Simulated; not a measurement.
# BeZnTeO: from a guess to a relaxed structure, part 2 of 4

The task: take a trial cell of BeZnTeO to zero force and stress.

DFT PBE, scalar-relativistic, plane waves, PAW. Earlier steps stand in the parts before.

## 3. Rough relaxation on the coarse mesh

Input file input.yaml:

```yaml
crystal:
  lattice:
    - [3.54057446, 0.0, 0.0]
    - [0.0, 3.54057446, 0.0]
    - [0.0, 0.0, 5.36104713]
  atoms:
    - { symbol: Be, position: [0.0, 0.0, 0.0] }
    - { symbol: Zn, position: [0.0, 0.0, 0.5] }
    - { symbol: Te, position: [0.5, 0.5, 0.0] }
    - { symbol: O, position: [0.5, 0.5, 0.5] }
basis:
  ecutwfc: 420
kpoints:
  mp_grid: { grid: [6, 6, 4] }
hamiltonian:
  xc: pbe
scf:
  occupations: { method: gaussian, width: 0.1 }
  lower_state_search: "off"
output:
  forces: true
  stress: true
  eigenvalues: true
relax:
  adjacent_minimum: "off"
  f_tol: 0.04
  max_steps: 70
  cell: { stress_tol: 0.4 }
```

The run is started by

```bash
dft run input.yaml --threads 1 --pin off --max-ram 2560MiB --backend cpu --events-out ev --progress --plain --runs-dir out
```

The log of the run:

```text
Warning: RAYON_NUM_THREADS=1 ignored (pool sized by the plan → 1); use --threads N
Engine: dft, x86_64-unknown-linux-gnu
Pseudopotentials: kind: paw
Pseudopotential: Be, paw, valence charge 2, recommended cutoff 420 eV (normal), Be.paw
Pseudopotential: Zn, paw, valence charge 12, recommended cutoff 420 eV (normal), Zn.paw
Pseudopotential: Te, paw, valence charge 16, recommended cutoff 420 eV (normal), Te.paw
Pseudopotential: O, paw, valence charge 6, recommended cutoff 420 eV (normal), O.paw
Functional definition: PBE
  parameter kappa = 0.804
  parameter beta = 0.06672455060314922
  exchange = pbe_x(kappa = kappa, mu = beta*pi^2/3)
  correlation = pbe_c(beta = beta)
Crystal: 4 atoms, lattice volume = 67.204 Å³
Basis set: ecut = 420 eV, 1293 PW (Γ), exchange–correlation on 48×48×72 points (8 copies of the dense FFT grid, shifted against one another)
Bands: 22, of which v1, the nominal top of the filled ones, is band 18 counted from 1 (17 counted from 0)
Symmetry: 16 space group operations
Space group: P4/mmm (ITA 123), of the structure as read, at distance tolerance 4.1e-5 Å
k-points: 30 of 144
Non-local potential: Be, projectors of the file, l = 0: 2, l = 1: 2, l = 2: 1
Non-local potential: Zn, projectors of the file, l = 0: 2, l = 1: 2, l = 2: 3, l = 3: 1
Non-local potential: Te, projectors of the file, l = 0: 2, l = 1: 2, l = 2: 2, l = 3: 2
Non-local potential: O, projectors of the file, l = 0: 2, l = 1: 2, l = 2: 1
PAW form: soft (Blöchl's): semilocal exchange-correlation on the pseudo side does not see the compensation charge
PAW one-centre angular grid: Be, 110 points (default); XC on 64 Gauss nodes
PAW one-centre angular grid: Zn, 590 points (default); XC on 64 Gauss nodes
PAW one-centre angular grid: Te, 590 points (default); XC on 64 Gauss nodes
PAW one-centre angular grid: O, 110 points (default); XC on 64 Gauss nodes
Initial density: superposition of atomic densities (neutral atoms: chi_scale 0, normalization atom), corrected by the library's trained network
Initial wavefunctions: pseudopotential atomic-orbital guess
Functional: x = pbe(κ = 0.804, μ = 0.2195149727645171), c = pbe(β = 0.06672455060314922)
SCF iter   1: F=—  HF=-10956.186482 eV  |F-HF|=—  |Δ(HF+E_count)|=         —  Δρ=3.29e-3  dr2=1.16e-2  ethr=1.77e-3  ⟨swp⟩=6.7  Hψ=3288  notcnv=0
preconditioner: auto → Kerker (q_TF=auto, 2.459 Å⁻¹)  [metal: Δε(μ)=0.065 eV  Ē_g=9.122 eV  σ=0.100 eV  W_gap=0.35  n_scr=16 (ndim 8)  ℏωp=23.1 eV  f_vac=0.000  D(μ)=1.71/eV (n_scr^D=14)]
SCF iter   2: F=—  HF=-10956.184675 eV  |F-HF|=—  |Δ(HF+E_count)|=   1.81e-3  Δρ=2.14e-3  dr2=6.62e-3  ethr=3.21e-5  ⟨swp⟩=1.7  Hψ=992  notcnv=0
SCF iter   3: F=—  HF=-10956.183601 eV  |F-HF|=—  |Δ(HF+E_count)|=   1.07e-3  Δρ=7.68e-4  dr2=4.75e-4  ethr=1.84e-5  ⟨swp⟩=2.3  Hψ=1077  notcnv=0
SCF iter   4: F=—  HF=-10956.183396 eV  |F-HF|=—  |Δ(HF+E_count)|=   2.05e-4  Δρ=3.64e-4  dr2=1.38e-4  ethr=1.32e-6  ⟨swp⟩=2.0  Hψ=1133  notcnv=0
SCF iter   5: F=—  HF=-10956.183393 eV  |F-HF|=—  |Δ(HF+E_count)|=   2.77e-6  Δρ=3.01e-4  dr2=1.13e-4  ethr=3.82e-7  ⟨swp⟩=2.0  Hψ=1200  notcnv=0
SCF iter   6: F=—  HF=-10956.183356 eV  |F-HF|=—  |Δ(HF+E_count)|=   3.68e-5  Δρ=1.05e-4  dr2=2.11e-5  ethr=3.14e-7  ⟨swp⟩=2.0  Hψ=887  notcnv=0
SCF iter   7: F=—  HF=-10956.183405 eV  |F-HF|=—  |Δ(HF+E_count)|=   4.90e-5  Δρ=5.90e-5  dr2=3.92e-6  ethr=5.87e-8  ⟨swp⟩=2.0  Hψ=1193  notcnv=0
SCF iter   8: F=—  HF=-10956.183405 eV  |F-HF|=—  |Δ(HF+E_count)|=   6.88e-7  Δρ=2.00e-5  dr2=4.73e-7  ethr=1.09e-8  ⟨swp⟩=2.3  Hψ=879  notcnv=0
SCF iter   9: F=-10956.183405 eV  HF=-10956.183405 eV  |F-HF|=9.79e-9  |Δ(HF+E_count)|=   9.89e-8  Δρ=3.41e-6  dr2=1.23e-8  ethr=2.78e-10  ⟨swp⟩=3.3  Hψ=2768  notcnv=0
SCF 1 converged in 9 iterations: F = -10956.183405 eV  dr2 = 1.23e-8
relax step   1: F+E_penalty+E_count = -10956.18340459 eV  Δ(F+E_penalty+E_count) = +0.000e0 eV  max|allowed force component| = 6.173e-29 eV/Å  Δτ_max = 0.0000 Å  P = -6.973 GPa  Ω = 67.204 Å³  (9 SCF iters, dr2 threshold 1.00e-7 eV, accepted)
Crystal: 4 atoms, lattice volume = 60.565 Å³
Basis set: ecut = 420 eV, 1181 PW (Γ), exchange–correlation on 48×48×72 points (8 copies of the dense FFT grid, shifted against one another)
Initial density: handed on by an earlier stage of this run
Initial wavefunctions: those handed on with the density
iter 1 solved again at ethr=6.89e-4 eV; its pass at ethr=3.10e-3 eV (dr2=2.48e-1 eV) is discarded
SCF iter   1: F=—  HF=-10956.439379 eV  |F-HF|=—  |Δ(HF+E_count)|=         —  Δρ=1.32e-2  dr2=2.49e-1  ethr=6.89e-4  ⟨swp⟩=1.0  Hψ=3766  notcnv=0
preconditioner: auto → Kerker (q_TF=auto, 2.502 Å⁻¹)  [metal: Δε(μ)=0.017 eV  Ē_g=9.632 eV  σ=0.100 eV  W_gap=0.10  n_scr=16 (ndim 8)  ℏωp=24.3 eV  f_vac=0.000  D(μ)=2.90/eV (n_scr^D=28)]
SCF iter   2: F=—  HF=-10956.406031 eV  |F-HF|=—  |Δ(HF+E_count)|=   3.33e-2  Δρ=6.91e-3  dr2=8.57e-2  ethr=6.89e-4  ⟨swp⟩=1.6  Hψ=687  notcnv=0
SCF iter   3: F=—  HF=-10956.386590 eV  |F-HF|=—  |Δ(HF+E_count)|=   1.94e-2  Δρ=1.67e-3  dr2=5.59e-3  ethr=2.38e-4  ⟨swp⟩=2.0  Hψ=942  notcnv=0  defer=1
SCF iter   4: F=—  HF=-10956.385777 eV  |F-HF|=—  |Δ(HF+E_count)|=   8.14e-4  Δρ=1.64e-3  dr2=1.94e-3  ethr=1.55e-5  ⟨swp⟩=2.0  Hψ=1079  notcnv=0  defer=1
SCF iter   5: F=—  HF=-10956.385076 eV  |F-HF|=—  |Δ(HF+E_count)|=   7.01e-4  Δρ=5.37e-4  dr2=3.99e-4  ethr=5.38e-6  ⟨swp⟩=2.0  Hψ=972  notcnv=0  defer=1
SCF iter   6: F=—  HF=-10956.384927 eV  |F-HF|=—  |Δ(HF+E_count)|=   1.49e-4  Δρ=1.14e-4  dr2=1.23e-5  ethr=1.11e-6  ⟨swp⟩=2.4  Hψ=979  notcnv=0  defer=1
SCF iter   7: F=—  HF=-10956.384925 eV  |F-HF|=—  |Δ(HF+E_count)|=   1.73e-6  Δρ=3.44e-5  dr2=8.10e-7  ethr=3.43e-8  ⟨swp⟩=2.0  Hψ=1033  notcnv=0  defer=1
SCF iter   8: F=-10956.384926 eV  HF=-10956.384926 eV  |F-HF|=3.98e-8  |Δ(HF+E_count)|=   8.06e-8  Δρ=1.45e-5  dr2=1.42e-7  ethr=1.11e-9  ⟨swp⟩=6.8  Hψ=3236  notcnv=0
SCF 2 converged in 8 iterations: F = -10956.384926 eV  dr2 = 1.42e-7
relax step   2: F+E_penalty+E_count = -10956.38492553 eV  Δ(F+E_penalty+E_count) = -2.015e-1 eV  max|allowed force component| = 2.593e-29 eV/Å  Δτ_max = 0.0000 Å  P = -0.759 GPa  Ω = 60.565 Å³  energy of the carried Pulay correction = +9.739e-3 eV  (8 SCF iters, dr2 threshold 4.00e-7 eV, accepted)
Crystal: 4 atoms, lattice volume = 58.419 Å³
Basis set: ecut = 420 eV, 1125 PW (Γ), exchange–correlation on 48×48×72 points (8 copies of the dense FFT grid, shifted against one another)
iter 1 solved again at ethr=1.87e-4 eV; its pass at ethr=3.10e-3 eV (dr2=6.73e-2 eV) is discarded
SCF iter   1: F=—  HF=-10956.443232 eV  |F-HF|=—  |Δ(HF+E_count)|=         —  Δρ=7.67e-3  dr2=6.72e-2  ethr=1.87e-4  ⟨swp⟩=1.7  Hψ=4211  notcnv=0
preconditioner: auto → Kerker (q_TF=auto, 2.517 Å⁻¹)  [metal: Δε(μ)=0.028 eV  Ē_g=9.852 eV  σ=0.100 eV  W_gap=0.15  n_scr=14 (ndim 8)  ℏωp=24.8 eV  f_vac=0.000  D(μ)=1.92/eV (n_scr^D=14)]
SCF iter   2: F=—  HF=-10956.431651 eV  |F-HF|=—  |Δ(HF+E_count)|=   1.16e-2  Δρ=4.75e-3  dr2=2.63e-2  ethr=1.87e-4  ⟨swp⟩=1.1  Hψ=666  notcnv=0
SCF iter   3: F=—  HF=-10956.425184 eV  |F-HF|=—  |Δ(HF+E_count)|=   6.47e-3  Δρ=1.39e-3  dr2=7.01e-4  ethr=7.29e-5  ⟨swp⟩=2.0  Hψ=1039  notcnv=0
SCF iter   4: F=—  HF=-10956.424682 eV  |F-HF|=—  |Δ(HF+E_count)|=   5.02e-4  Δρ=5.67e-4  dr2=1.39e-4  ethr=1.95e-6  ⟨swp⟩=3.1  Hψ=1258  notcnv=0
SCF iter   5: F=—  HF=-10956.424617 eV  |F-HF|=—  |Δ(HF+E_count)|=   6.53e-5  Δρ=2.17e-4  dr2=3.51e-5  ethr=3.85e-7  ⟨swp⟩=2.3  Hψ=1008  notcnv=0
SCF iter   6: F=—  HF=-10956.424617 eV  |F-HF|=—  |Δ(HF+E_count)|=   6.32e-7  Δρ=5.06e-5  dr2=3.89e-6  ethr=9.75e-8  ⟨swp⟩=2.8  Hψ=1096  notcnv=0
SCF iter   7: F=-10956.424617 eV  HF=-10956.424617 eV  |F-HF|=1.83e-7  |Δ(HF+E_count)|=   1.76e-7  Δρ=1.55e-5  dr2=3.01e-7  ethr=1.11e-9  ⟨swp⟩=5.5  Hψ=3693  notcnv=0
SCF 3 converged in 7 iterations: F = -10956.424617 eV  dr2 = 3.01e-7
relax step   3: F+E_penalty+E_count = -10956.42461698 eV  Δ(F+E_penalty+E_count) = -3.969e-2 eV  max|allowed force component| = 2.712e-31 eV/Å  Δτ_max = 0.0000 Å  P = +1.513 GPa  Ω = 58.419 Å³  energy of the carried Pulay correction = +1.301e-2 eV  (7 SCF iters, dr2 threshold 4.00e-7 eV, accepted)
Crystal: 4 atoms, lattice volume = 58.598 Å³
Basis set: ecut = 420 eV, 1141 PW (Γ), exchange–correlation on 48×48×72 points (8 copies of the dense FFT grid, shifted against one another)
iter 1 solved again at ethr=4.70e-5 eV; its pass at ethr=3.10e-3 eV (dr2=1.69e-2 eV) is discarded
SCF iter   1: F=—  HF=-10956.443457 eV  |F-HF|=—  |Δ(HF+E_count)|=         —  Δρ=4.43e-3  dr2=1.68e-2  ethr=4.70e-5  ⟨swp⟩=2.0  Hψ=4289  notcnv=0
preconditioner: auto → Kerker (q_TF=auto, 2.516 Å⁻¹)  [metal: Δε(μ)=0.066 eV  Ē_g=9.848 eV  σ=0.100 eV  W_gap=0.36  n_scr=14 (ndim 8)  ℏωp=24.7 eV  f_vac=0.000  D(μ)=1.77/eV (n_scr^D=14)]
SCF iter   2: F=—  HF=-10956.441125 eV  |F-HF|=—  |Δ(HF+E_count)|=   2.33e-3  Δρ=2.68e-3  dr2=7.57e-3  ethr=4.66e-5  ⟨swp⟩=1.1  Hψ=666  notcnv=0
SCF iter   3: F=—  HF=-10956.439415 eV  |F-HF|=—  |Δ(HF+E_count)|=   1.71e-3  Δρ=5.77e-4  dr2=1.78e-4  ethr=2.10e-5  ⟨swp⟩=2.0  Hψ=863  notcnv=0
SCF iter   4: F=—  HF=-10956.439399 eV  |F-HF|=—  |Δ(HF+E_count)|=   1.62e-5  Δρ=4.09e-4  dr2=1.13e-4  ethr=4.95e-7  ⟨swp⟩=3.2  Hψ=1375  notcnv=0
SCF iter   5: F=—  HF=-10956.439355 eV  |F-HF|=—  |Δ(HF+E_count)|=   4.34e-5  Δρ=1.63e-4  dr2=2.64e-5  ethr=3.13e-7  ⟨swp⟩=2.6  Hψ=1051  notcnv=0
SCF iter   6: F=—  HF=-10956.439352 eV  |F-HF|=—  |Δ(HF+E_count)|=   2.98e-6  Δρ=9.96e-5  dr2=5.32e-6  ethr=7.33e-8  ⟨swp⟩=2.0  Hψ=986  notcnv=0
SCF iter   7: F=-10956.439351 eV  HF=-10956.439351 eV  |F-HF|=1.27e-7  |Δ(HF+E_count)|=   1.31e-6  Δρ=2.22e-5  dr2=2.65e-7  ethr=1.11e-9  ⟨swp⟩=6.5  Hψ=4113  notcnv=0
SCF 4 converged in 7 iterations: F = -10956.439351 eV  dr2 = 2.65e-7
relax step   4: F+E_penalty+E_count = -10956.43935078 eV  Δ(F+E_penalty+E_count) = -1.473e-2 eV  max|allowed force component| = 9.688e-30 eV/Å  Δτ_max = 0.0000 Å  P = +0.984 GPa  Ω = 58.598 Å³  energy of the carried Pulay correction = +1.263e-2 eV  (7 SCF iters, dr2 threshold 4.00e-7 eV, accepted)
Crystal: 4 atoms, lattice volume = 59.202 Å³
Basis set: ecut = 420 eV, 1149 PW (Γ), exchange–correlation on 48×48×72 points (8 copies of the dense FFT grid, shifted against one another)
iter 1 solved again at ethr=1.34e-5 eV; its pass at ethr=3.10e-3 eV (dr2=4.82e-3 eV) is discarded
SCF iter   1: F=—  HF=-10956.442746 eV  |F-HF|=—  |Δ(HF+E_count)|=         —  Δρ=2.21e-3  dr2=5.03e-3  ethr=1.34e-5  ⟨swp⟩=2.2  Hψ=4358  notcnv=0
preconditioner: auto → Kerker (q_TF=auto, 2.511 Å⁻¹)  [metal: Δε(μ)=0.088 eV  Ē_g=9.787 eV  σ=0.100 eV  W_gap=0.41  n_scr=14 (ndim 8)  ℏωp=24.6 eV  f_vac=0.000  D(μ)=2.00/eV (n_scr^D=14)]
SCF iter   2: F=—  HF=-10956.442161 eV  |F-HF|=—  |Δ(HF+E_count)|=   5.85e-4  Δρ=1.25e-3  dr2=2.19e-3  ethr=1.34e-5  ⟨swp⟩=1.1  Hψ=662  notcnv=0
SCF iter   3: F=—  HF=-10956.441737 eV  |F-HF|=—  |Δ(HF+E_count)|=   4.24e-4  Δρ=4.06e-4  dr2=1.21e-4  ethr=6.09e-6  ⟨swp⟩=2.0  Hψ=828  notcnv=0
SCF iter   4: F=—  HF=-10956.441733 eV  |F-HF|=—  |Δ(HF+E_count)|=   4.49e-6  Δρ=4.21e-4  dr2=6.92e-5  ethr=3.35e-7  ⟨swp⟩=3.4  Hψ=1308  notcnv=0
SCF iter   5: F=—  HF=-10956.441692 eV  |F-HF|=—  |Δ(HF+E_count)|=   4.13e-5  Δρ=1.42e-4  dr2=1.37e-5  ethr=1.92e-7  ⟨swp⟩=3.0  Hψ=1077  notcnv=0
SCF iter   6: F=—  HF=-10956.441690 eV  |F-HF|=—  |Δ(HF+E_count)|=   1.61e-6  Δρ=5.53e-5  dr2=1.62e-6  ethr=3.81e-8  ⟨swp⟩=2.0  Hψ=898  notcnv=0
SCF iter   7: F=-10956.441690 eV  HF=-10956.441690 eV  |F-HF|=1.45e-7  |Δ(HF+E_count)|=   1.28e-7  Δρ=1.95e-5  dr2=2.02e-7  ethr=1.11e-9  ⟨swp⟩=7.6  Hψ=3553  notcnv=0
SCF 5 converged in 7 iterations: F = -10956.441690 eV  dr2 = 2.02e-7
relax step   5: F+E_penalty+E_count = -10956.44168971 eV  Δ(F+E_penalty+E_count) = -2.339e-3 eV  max|allowed force component| = 7.223e-30 eV/Å  Δτ_max = 0.0000 Å  P = +0.114 GPa  Ω = 59.202 Å³  energy of the carried Pulay correction = +1.164e-2 eV  (7 SCF iters, dr2 threshold 4.00e-7 eV, accepted)
Initial wavefunctions: pseudopotential atomic-orbital guess (no wavefunctions were taken with the density)
iter 1 solved again at ethr=6.51e-7 eV; its pass at ethr=3.10e-3 eV (dr2=2.34e-4 eV) is discarded
SCF iter   1: F=—  HF=-10956.435923 eV  |F-HF|=—  |Δ(HF+E_count)|=         —  Δρ=3.77e-4  dr2=1.53e-5  ethr=6.51e-7  ⟨swp⟩=3.0  Hψ=4934  notcnv=0
preconditioner: auto → Kerker (q_TF=auto, 2.511 Å⁻¹)  [metal: Δε(μ)=0.084 eV  Ē_g=9.774 eV  σ=0.100 eV  W_gap=0.40  n_scr=14 (ndim 8)  ℏωp=24.6 eV  f_vac=0.000  D(μ)=2.13/eV (n_scr^D=18)]
SCF iter   2: F=—  HF=-10956.435918 eV  |F-HF|=—  |Δ(HF+E_count)|=   4.80e-6  Δρ=2.70e-4  dr2=1.52e-5  ethr=4.24e-8  ⟨swp⟩=2.0  Hψ=1038  notcnv=0
SCF iter   3: F=—  HF=-10956.435923 eV  |F-HF|=—  |Δ(HF+E_count)|=   4.78e-6  Δρ=7.76e-5  dr2=8.20e-7  ethr=4.22e-8  ⟨swp⟩=2.0  Hψ=868  notcnv=0
SCF iter   4: F=—  HF=-10956.435924 eV  |F-HF|=—  |Δ(HF+E_count)|=   9.87e-7  Δρ=1.44e-5  dr2=1.32e-7  ethr=2.28e-9  ⟨swp⟩=2.0  Hψ=1047  notcnv=0
SCF iter   5: F=—  HF=-10956.435924 eV  |F-HF|=—  |Δ(HF+E_count)|=   3.99e-8  Δρ=4.73e-6  dr2=6.13e-9  ethr=3.67e-10  ⟨swp⟩=2.0  Hψ=946  notcnv=0
SCF iter   6: F=-10956.435924 eV  HF=-10956.435924 eV  |F-HF|=1.35e-10  |Δ(HF+E_count)|=   1.18e-8  Δρ=1.02e-6  dr2=5.14e-10  ethr=7.11e-12  ⟨swp⟩=5.5  Hψ=2699  notcnv=0
SCF 6 converged in 6 iterations: F = -10956.435924 eV  dr2 = 5.14e-10
relax step   6: F+E_penalty+E_count = -10956.43592426 eV  Δ(F+E_penalty+E_count) = +5.765e-3 eV  max|allowed force component| = 2.317e-30 eV/Å  Δτ_max = 0.0000 Å  P = -0.029 GPa  Ω = 59.202 Å³  stress off target by 1.35e-1 GPa  SCF on the basis re-selected at this cell (its energy is not comparable with the rows above)  (6 SCF iters)
basis re-selected at this cell: Δ(F+E_penalty+E_count) = +5.765e-3 eV, ΔP = -0.143 GPa vs the last step (what re-selecting the basis moved, of the pressure what is left beyond the Pulay correction that the steps carried, after the strain that the cell walked since its last selection, with what the two solves' SCF thresholds leave and, on support functions, any second-order correction that the steps lacked; it is no measure of the basis error at this ecutwfc). This SCF's stress stands 1.35e-1 GPa from its target on what of the cell is left free (relax.cell.stress_tol is 4.00e-1 GPa) and its largest allowed force component is 2.32e-30 eV/Å (relax.f_tol is 4.00e-2 eV/Å): within both
SCF converged after 6 iterations
Free energy (F): -10956.435924 eV
Harris-Foulkes:  -10956.435924 eV  (|F-HF|=1.35e-10)
Internal energy: -10956.425276 eV  (E = F + TS)
E sigma→0 (E₀):  -10956.430600 eV
Entropy (-TS):   -0.010648 eV (-2.662 meV/atom)
Fermi energy:    9.948984 eV
--- Per-component energies (eV) ---
  E_band       = -180.960810
  E_kinetic    = 503.506013
  E_local      = -3004.508141  (includes V_loc(G=0)·N_el)
  E_nonlocal   = 357.580097
  E_hartree    = 1523.289490
  E_xc         = -353.352419
  E_vxc        = -268.890229  (∫ρ·V_xc dr)
  E_paw        = -6708.222140  (= ΣΔE_a)
  E_vpaw       = -815.228912  (= ΣTr[D̂ρ^β])
  E_aug_tail   = 0.001769  (compensation charges beyond the density's cutoff)
  E_ewald      = -3274.719945
  E_smearing   = -0.010648  (= −TS)
  E_closure    = -0.000000  (closes the sum)
  Σ components = -10956.435924   (vs F -10956.435924, Δ=0.00e0)
--- Forces (eV/Å), atoms counted from 1 ---
  atom   1  Be     0.00000000     0.00000000     0.00000000
  atom   2  Zn    -0.00000000     0.00000000     0.00000000
  atom   3  Te    -0.00000000     0.00000000     0.00000000
  atom   4  O      0.00000000     0.00000000     0.00000000
  max |Σ_I F_I| component: 3.55e-30 eV/Å
--- Stress (GPa, compression-positive) ---
        0.023635       0.000000       0.000000
        0.000000       0.023635       0.000000
        0.000000       0.000000      -0.135041
  P = ⅓ Tr σ = -0.0293 GPa (-0.293 kbar)
--- Band table (eV; the first three rows and the last of 30) ---
  k-point 0: bands = ["-27.7459", "-27.6885", "-27.6885", "-27.5554", "-27.5428", "-7.9389", "-2.5547", "3.3427", "3.4794", "3.5260", "3.5691", "3.5691", "3.7128", "6.5948", "6.5948", "7.8957", "9.0364", "9.0364", "9.9612", "14.2211", "14.4004", "15.7851"]
  k-point 1: bands = ["-27.7453", "-27.6886", "-27.6886", "-27.5554", "-27.5428", "-7.8475", "-3.0296", "3.2519", "3.5277", "3.5449", "3.5449", "3.7129", "4.5241", "6.8671", "6.8671", "7.8261", "8.6942", "8.6942", "9.8115", "14.0398", "14.3584", "15.9145"]
  k-point 2: bands = ["-27.7447", "-27.6886", "-27.6886", "-27.5554", "-27.5428", "-7.7467", "-3.4490", "3.2444", "3.5219", "3.5219", "3.5295", "3.7131", "5.6909", "7.2817", "7.3025", "7.3025", "8.1883", "8.1883", "11.0693", "11.5407", "14.5212", "18.1549"]
  k-point 29: bands = ["-27.7330", "-27.6933", "-27.6933", "-27.5552", "-27.5234", "-7.4645", "-1.0258", "3.1191", "3.1191", "3.3604", "3.7833", "3.7939", "4.7599", "4.7599", "5.9251", "5.9251", "7.7798", "8.0940", "8.1866", "10.4867", "15.1176", "15.1176"]
--- Relaxed structure (5 steps of the walk, 5 accepted, 1 SCFs on fresh bases) ---
  F+E_penalty+E_count = -10956.43592426 eV   max|allowed force component| = 2.317e-30 eV/Å   (the final SCF, on the basis selected at the relaxed cell)
  cell:  # Å, volume = 59.2018 Å³
    - [3.516452589991264, -1.1740318925174785e-33, 0.0]
    - [-1.1740318925174785e-33, 3.516452589991264, 0.0]
    - [0.0, 0.0, 4.787686646504424]
  atoms:
    - { symbol: Be, position: [-4.763233351792634e-34, -1.2229797846671972e-34, 0.0] }
    - { symbol: Zn, position: [4.760311693060667e-34, -9.515311279335942e-35, 0.5] }
    - { symbol: Te, position: [0.5, 0.5, 0.0] }
    - { symbol: O, position: [0.5, 0.5, 0.5] }
```

Wall time 39 s (1 thread of Intel Xeon at 2.70GHz, shared host); peak memory 0.4 GiB.

Relaxation path:

| step | energy from step 1 (eV/cell) | largest force component (eV/Å) | pressure (GPa) | volume (Å³) |
| --- | --- | --- | --- | --- |
| 1 | 0.0000 | 0.0000 | -6.97 | 67.20 |
| 2 | -0.2015 | 0.0000 | -0.76 | 60.57 |
| 3 | -0.2412 | 0.0000 | 1.51 | 58.42 |
| 4 | -0.2559 | 0.0000 | 0.98 | 58.60 |
| 5 | -0.2583 | 0.0000 | 0.11 | 59.20 |
| 6 | -0.2525 | 0.0000 | -0.03 | 59.20 |

Step 1 is the start. Step 6 repeats the geometry before it on a plane-wave basis chosen anew for that cell, so its energy need not be comparable with the rows above.

|  | before | after | change |
| --- | --- | --- | --- |
| a (Å) | 3.541 | 3.516 | -0.7 % |
| b (Å) | 3.541 | 3.516 | -0.7 % |
| c (Å) | 5.361 | 4.788 | -10.7 % |
| volume (Å³/atom) | 16.80 | 14.80 | -11.9 % |
| shortest distance (Å) | 2.504 | 2.394 | -4.4 % |
| space group (0.01 Å) | P4/mmm | P4/mmm | same |

The run keeps the 16 symmetry operations of the start, so it could not have lowered the symmetry.

(Part 2 of 4 ends here.)
